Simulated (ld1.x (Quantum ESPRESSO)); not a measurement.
# At: generating and testing a TM potential

Do these settings give a usable potential? It is generated, then checked for transferability, scattering, ghosts and hardness.

Program: ld1.x (Quantum ESPRESSO) 7.5. Reference atom: PBE, scalar-relativistic, spherical and spin-unpolarised. All values are calculated.

**1. Starting point**

The settings as typed:

- element: astatine (At, Z = 85)
- type: norm-conserving Troullier–Martins (Kleinman–Bylander form)
- frozen core: [Xe] 4f14
- valence charge: 17
- reference configuration: 5d10 6s2 6p5
- partial waves: 6p (bound): rc 1.75 bohr; 5d (bound): rc 1.05 bohr; 5f channel at 0.5 Ry: rc 1.75 bohr; 6s (bound): rc 1.65 bohr
- local potential: the s channel
- core correction: not asked for

The outer shells as boxes (Hund's rule for the drawing; the calculation is spin-unpolarised):

```
[Xe] core
4f [↑↓][↑↓][↑↓][↑↓][↑↓][↑↓][↑↓]
5d [↑↓][↑↓][↑↓][↑↓][↑↓]
6s [↑↓]
6p [↑↓][↑↓][↑ ]
```

The nodes and maxima of the atom's own shells, from an earlier all-electron run, set the scale for the radii.

All-electron outer shells of the reference configuration (PBE, scalar-relativistic, ld1.x):

```tsv
shell	level (eV)	outermost node (bohr)	outermost maximum (bohr)
5s	-186.52	0.43	0.74
5p	-116.83	0.46	0.82
5d	-39.62	0.49	0.97
6s	-19.37	0.93	1.70
6p	-6.67	1.07	2.19
```

**2. The generation run**

Contents of At.in:

```
 &input
   title='At', zed=85., rel=1, dft='PBE', iswitch=3,
   config='[Xe] 4f14 5d10 5f-2 6s2 6p5',
   nld=4, rlderiv=1.90, eminld=-5.0, emaxld=5.0, deld=0.02
 /
 &inputp
   pseudotype=2, tm=.true., lloc=0,
   nlcc=.false.,
   file_pseudopw='At.UPF', file_wfcaegen='ae.wfc', file_wfcncgen='nc.wfc', file_beta='beta', file_chi='chi'
 /
4
6P  2  1   5.00   0.00  1.75  1.75  0.0
5D  3  2  10.00   0.00  1.05  1.05  0.0
5F  4  3  -2.00   0.50  1.75  1.75  0.0
6S  1  0   2.00   0.00  1.65  1.65  0.0
 &test
   configts(1)='5d10 6s2 6p5'
 /
```

Started as:

```bash
$ ld1.x < At.in > At.out
```

What the program wrote to At.out (without the banner and most projector matrices):

```text
     Program LD1 v.7.5
     --------------------------- All-electron run ----------------------------

     At
     scalar relativistic calculation

     atomic number is 85.00
     dft =PBE   lsd =0 sic =0 latt =0  beta=0.20 tr2=1.0E-14
     Exchange-correlation= PBE
                           (   1   4   3   4   0   0   0)
     mesh =1285 r(mesh) = 100.21809 a.u. xmin = -7.00 dx = 0.01250
     1 Ry =  13.60569312 eV, c = 137.03599908

     n l     nl                  e(Ry)          e(Ha)          e(eV)
     1 0     1S 1( 2.00)     -7051.8143     -3525.9072    -95944.8215
     2 0     2S 1( 2.00)     -1278.3993      -639.1996    -17393.5081
     2 1     2P 1( 6.00)     -1086.8586      -543.4293    -14787.4641
     3 0     3S 1( 2.00)      -311.9139      -155.9569     -4243.8047
     3 1     3P 1( 6.00)      -257.5942      -128.7971     -3504.7476
     4 0     4S 1( 2.00)       -73.4660       -36.7330      -999.5559
     4 1     4P 1( 6.00)       -55.6838       -27.8419      -757.6169
     3 2     3D 1(10.00)      -204.8386      -102.4193     -2786.9709
     5 0     5S 1( 2.00)       -13.7093        -6.8546      -186.5245
     5 1     5P 1( 6.00)        -8.5867        -4.2934      -116.8281
     4 2     4D 1(10.00)       -35.9179       -17.9590      -488.6882
     4 3     4F 1(14.00)       -14.2949        -7.1475      -194.4923
     5 2     5D 1(10.00)        -2.9123        -1.4561       -39.6237
     6 0     6S 1( 2.00)        -1.4240        -0.7120       -19.3740
     6 1     6P 1( 5.00)        -0.4900        -0.2450        -6.6669

     final scf error:  7.9E-16 reached in  26 iterations

     Etot =  -45735.860677 Ry,  -22867.930338 Ha, -622268.085087 eV

     Ekin =   52288.473810 Ry,   26144.236905 Ha,  711420.928535 eV
     Encl = -114639.010834 Ry,  -57319.505417 Ha,-1559743.201325 eV
     Eh   =   17436.947746 Ry,    8718.473873 Ha,  237241.760040 eV
     Exc  =    -822.271400 Ry,    -411.135700 Ha,  -11187.572337 eV

     normalization and overlap integrals

     s(1S/1S) =  1.000000  <r> =   0.0153  <r2> =    0.0003  r(max) =   0.0093
     s(2S/2S) =  1.000000  <r> =   0.0643  <r2> =    0.0049  r(max) =   0.0541
     s(2P/2P) =  1.000000  <r> =   0.0588  <r2> =    0.0042  r(max) =   0.0454
     s(3S/3S) =  1.000000  <r> =   0.1659  <r2> =    0.0315  r(max) =   0.1526
     s(3P/3P) =  1.000000  <r> =   0.1685  <r2> =    0.0329  r(max) =   0.1545
     s(4S/4S) =  1.000000  <r> =   0.3632  <r2> =    0.1488  r(max) =   0.3438
     s(4P/4P) =  1.000000  <r> =   0.3884  <r2> =    0.1713  r(max) =   0.3614
     s(3D/3D) =  1.000000  <r> =   0.1528  <r2> =    0.0273  r(max) =   0.1265
     s(5S/5S) =  1.000000  <r> =   0.7885  <r2> =    0.6956  r(max) =   0.7370
     s(5P/5P) =  1.000000  <r> =   0.8950  <r2> =    0.9011  r(max) =   0.8248
     s(4D/4D) =  1.000000  <r> =   0.4064  <r2> =    0.1903  r(max) =   0.3706
     s(4F/4F) =  1.000000  <r> =   0.4177  <r2> =    0.2071  r(max) =   0.3270
     s(5D/5D) =  1.000000  <r> =   1.1226  <r2> =    1.4476  r(max) =   0.9703
     s(6S/6S) =  1.000000  <r> =   1.9533  <r2> =    4.3023  r(max) =   1.7029
     s(6P/6P) =  1.000000  <r> =   2.6349  <r2> =    7.9908  r(max) =   2.1866

     ------------------------ End of All-electron run ------------------------

     --------------------- Generating NC pseudopotential ---------------------

      Generating local pot.: lloc=0, matching radius rcloc =   1.6500

      Wfc   6P  rcut= 1.746  Using Troullier-Martins method

      Wfc   5D  rcut= 1.059  Using Troullier-Martins method

      Wfc   5F  rcut= 1.746  Using Troullier-Martins method

     ------------------- End of pseudopotential generation -------------------

     [... the all-electron block is printed once more ...]


     Computing logarithmic derivative in   1.89386
     Computing logarithmic derivative in   1.89386
     Computing the partial wave expansion
       no projector for channel:   0
     R is outside the sphere for l=    1 j= 0.00
     R is outside the sphere for l=    2 j= 0.00
     R is outside the sphere for l=    3 j= 0.00

     ---------------------- Testing the pseudopotential ----------------------

     At
     scalar relativistic calculation

     atomic number is 85.00   valence charge is 17.00
     dft =PBE   lsd =0 sic =0 latt =0  beta=0.20 tr2=1.0E-14
     mesh =1285 r(mesh) = 100.21809 xmin = -7.00 dx = 0.01250

     n l     nl             e AE (Ry)        e PS (Ry)    De AE-PS (Ry)
     3 2     5D   1(10.00)       -2.91229       -2.91229        0.00001
     1 0     6S   1( 2.00)       -1.42396       -1.42397        0.00001
     2 1     6P   1( 5.00)       -0.49001       -0.49000       -0.00001

     eps = 9.5E-16  iter = 16

     Etot =  -45735.860677 Ry,  -22867.930338 Ha, -622268.085087 eV
     Etotps =  -190.514515 Ry,     -95.257258 Ha,   -2592.082033 eV

     Ekin =      96.442839 Ry,      48.221419 Ha,    1312.171671 eV
     Encl =    -313.038929 Ry,    -156.519464 Ha,   -4259.111597 eV
     Ehrt =     161.895264 Ry,      80.947632 Ha,    2202.697283 eV
     Ecxc =     -19.273147 Ry,      -9.636573 Ha,    -262.224523 eV
     Epseu=    -116.540543 Ry,     -58.270272 Ha,   -1585.614866 eV

     ---------------------- End of pseudopotential test ----------------------
```

It took 1.9 s on 1 thread of Neoverse-V1, shared host. (Generation and the later configuration tests together.)

Partial waves on a coarse radial grid (AE all-electron, PS pseudo):

| r (bohr) | 5d AE | 5d PS | 6s AE | 6s PS |
| --- | --- | --- | --- | --- |
| 0.088 | 0.3851 | 0.0034 | -0.1095 | 0.0169 |
| 0.175 | -0.0067 | 0.0260 | -0.0429 | 0.0344 |
| 0.262 | -0.4944 | 0.0829 | 0.2788 | 0.0533 |
| 0.350 | -0.5241 | 0.1837 | 0.1936 | 0.0748 |
| 0.438 | -0.2300 | 0.3265 | -0.0937 | 0.0996 |
| 0.525 | 0.1581 | 0.4977 | -0.3334 | 0.1283 |
| 0.612 | 0.5129 | 0.6788 | -0.4381 | 0.1623 |
| 0.700 | 0.7850 | 0.8472 | -0.4106 | 0.2032 |
| 0.788 | 0.9612 | 0.9775 | -0.2886 | 0.2517 |
| 0.875 | 1.0527 | 1.0551 | -0.1176 | 0.3079 |
| 0.962 | 1.0800 | 1.0801 | 0.0698 | 0.3723 |
| 1.050 | 1.0610 | 1.0610 | 0.2528 | 0.4451 |
| 1.138 | 1.0109 | 1.0109 | 0.4156 | 0.5233 |
| 1.225 | 0.9431 | 0.9431 | 0.5500 | 0.6019 |
| 1.312 | 0.8659 | 0.8659 | 0.6566 | 0.6766 |
| 1.400 | 0.7845 | 0.7845 | 0.7369 | 0.7424 |
| 1.487 | 0.7050 | 0.7050 | 0.7919 | 0.7927 |
| 1.575 | 0.6280 | 0.6280 | 0.8260 | 0.8260 |
| 1.662 | 0.5570 | 0.5570 | 0.8418 | 0.8418 |
| 1.750 | 0.4911 | 0.4911 | 0.8429 | 0.8429 |
| 1.838 | 0.4313 | 0.4313 | 0.8322 | 0.8322 |
| 1.925 | 0.3782 | 0.3782 | 0.8125 | 0.8125 |
| 2.012 | 0.3308 | 0.3308 | 0.7859 | 0.7859 |
| 2.100 | 0.2882 | 0.2882 | 0.7539 | 0.7539 |
| 2.188 | 0.2507 | 0.2507 | 0.7183 | 0.7183 |
| 2.275 | 0.2180 | 0.2180 | 0.6810 | 0.6810 |

(Part 1 of 2 ends here.)
